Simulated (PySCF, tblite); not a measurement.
**C6H10B2F2: geometry, infrared bands and NMR shifts**

Aim: predict the infrared bands and NMR shifts of C6H10B2F2 (`C=C/C(=C\B(F)F)B(C)C`).

Programs: tblite 0.8.0 and PySCF 2.14.0, with density-fitted response routines of our own. Each step states its level of theory. These are calculated values for one molecule in the gas phase, unless marked as measured. Atoms count from 0, in the outputs and in this text.

## (1) Starting geometry

20 atoms, charge 0, multiplicity 1; geometry from: force field or distance geometry start.

Bonds of the start (Å): C0–C1 1.32, C1–C2 1.46, C2–C3 1.34, C3–B4 1.55, B4–F5 1.44, B4–F6 1.45, C2–B7 1.57, B7–C8 1.60, B7–C9 1.60, C0–H10 1.11, C0–H11 1.09, C1–H12 1.07, C3–H13 1.08, C8–H14 1.11, C8–H15 1.12, C8–H16 1.10, C9–H17 1.11, C9–H18 1.11, C9–H19 1.12.

## (2) Geometry optimisation with GFN2-xTB

Job settings and geometry (Å):

```
{"job": {"kind": "relax", "xc": "GFN2-xTB", "basis": "xTB"}, "charge": 0, "multiplicity": 1}
C     -1.653200    -1.867300     0.391100
C     -1.652900    -0.572900     0.114300
C     -0.421000     0.200200    -0.055800
C     -0.435100     1.510700    -0.337900
B     -1.802700     2.234000    -0.451000
F     -2.393800     3.022000     0.598100
F     -2.709900     1.759600    -1.478100
B      1.007200    -0.449000     0.057600
C      1.805300    -0.385500     1.444000
C      1.825500    -0.380600    -1.316300
H     -2.638700    -2.356700     0.508900
H     -0.753800    -2.468100     0.503000
H     -2.593800    -0.058200     0.042400
H      0.501900     2.037300    -0.459200
H      2.888400    -0.334100     1.187600
H      1.506400     0.535000     2.016900
H      1.549900    -1.300000     2.003100
H      1.593400     0.586500    -1.817900
H      1.467400    -1.244400    -1.914000
H      2.904300    -0.457800    -1.039900
```

Command:

```bash
$ OMP_NUM_THREADS=1 python probes_run.py task.json out
```

This one command runs all jobs of the session in turn.

**Question.** This job is followed by: GFN2-xTB harmonic vibrations, gas phase; GIAO PBE0/pcSseg-1 NMR shielding, non-relativistic, gas phase. Predict these results of the whole session: strongest single infrared mode (GFN2-xTB); zero-point energy (GFN2-xTB); 13C shifts against TMS (PBE0/pcSseg-1, means over atoms taken as alike); 1H shifts against TMS (PBE0/pcSseg-1, means over atoms taken as alike); 11B shifts against BF3·OEt2 (PBE0/pcSseg-1); 19F shifts against CFCl3 (PBE0/pcSseg-1, means over atoms taken as alike).

The runs gave:

| quantity | value |
| --- | --- |
| strongest single infrared mode (GFN2-xTB) | 1270 cm⁻¹, 591 km/mol |
| zero-point energy (GFN2-xTB) | 93.7 kcal/mol |
| 13C shifts against TMS (PBE0/pcSseg-1, means over atoms taken as alike) | 198.5, 147.7, 133.2, 116.3, 17.8 ppm |
| 1H shifts against TMS (PBE0/pcSseg-1, means over atoms taken as alike) | 7.72, 5.88, 5.08, 4.93, 1.19 ppm |
| 11B shifts against BF3·OEt2 (PBE0/pcSseg-1) | 89.3, 21.9 ppm |
| 19F shifts against CFCl3 (PBE0/pcSseg-1, means over atoms taken as alike) | -84.5 ppm |

What this shows: Over 164 steps the energy fell by 1.317 eV; of the close pairs, B4–F6 changed most, 1.450 to 1.327 Å. No mode is imaginary among the 54: a minimum at this level. The strongest single mode, at 1270 cm⁻¹, moves mainly B4. GFN2-xTB is a fitted tight-binding method: band positions and strengths are rough. Its intensities can rank the bands wrongly. At PBE0/pcSseg-1: Shielding is most anisotropic at C2 (span 276 ppm, paramagnetic term -272 ppm).

Wall times with 20 atoms in the input: PBE0/pcSseg-1 NMR shielding in PySCF, 87 s, on one thread of Arm Neoverse N1. The times give a sense of scale. The hosts were shared with other jobs, which can slow a run.
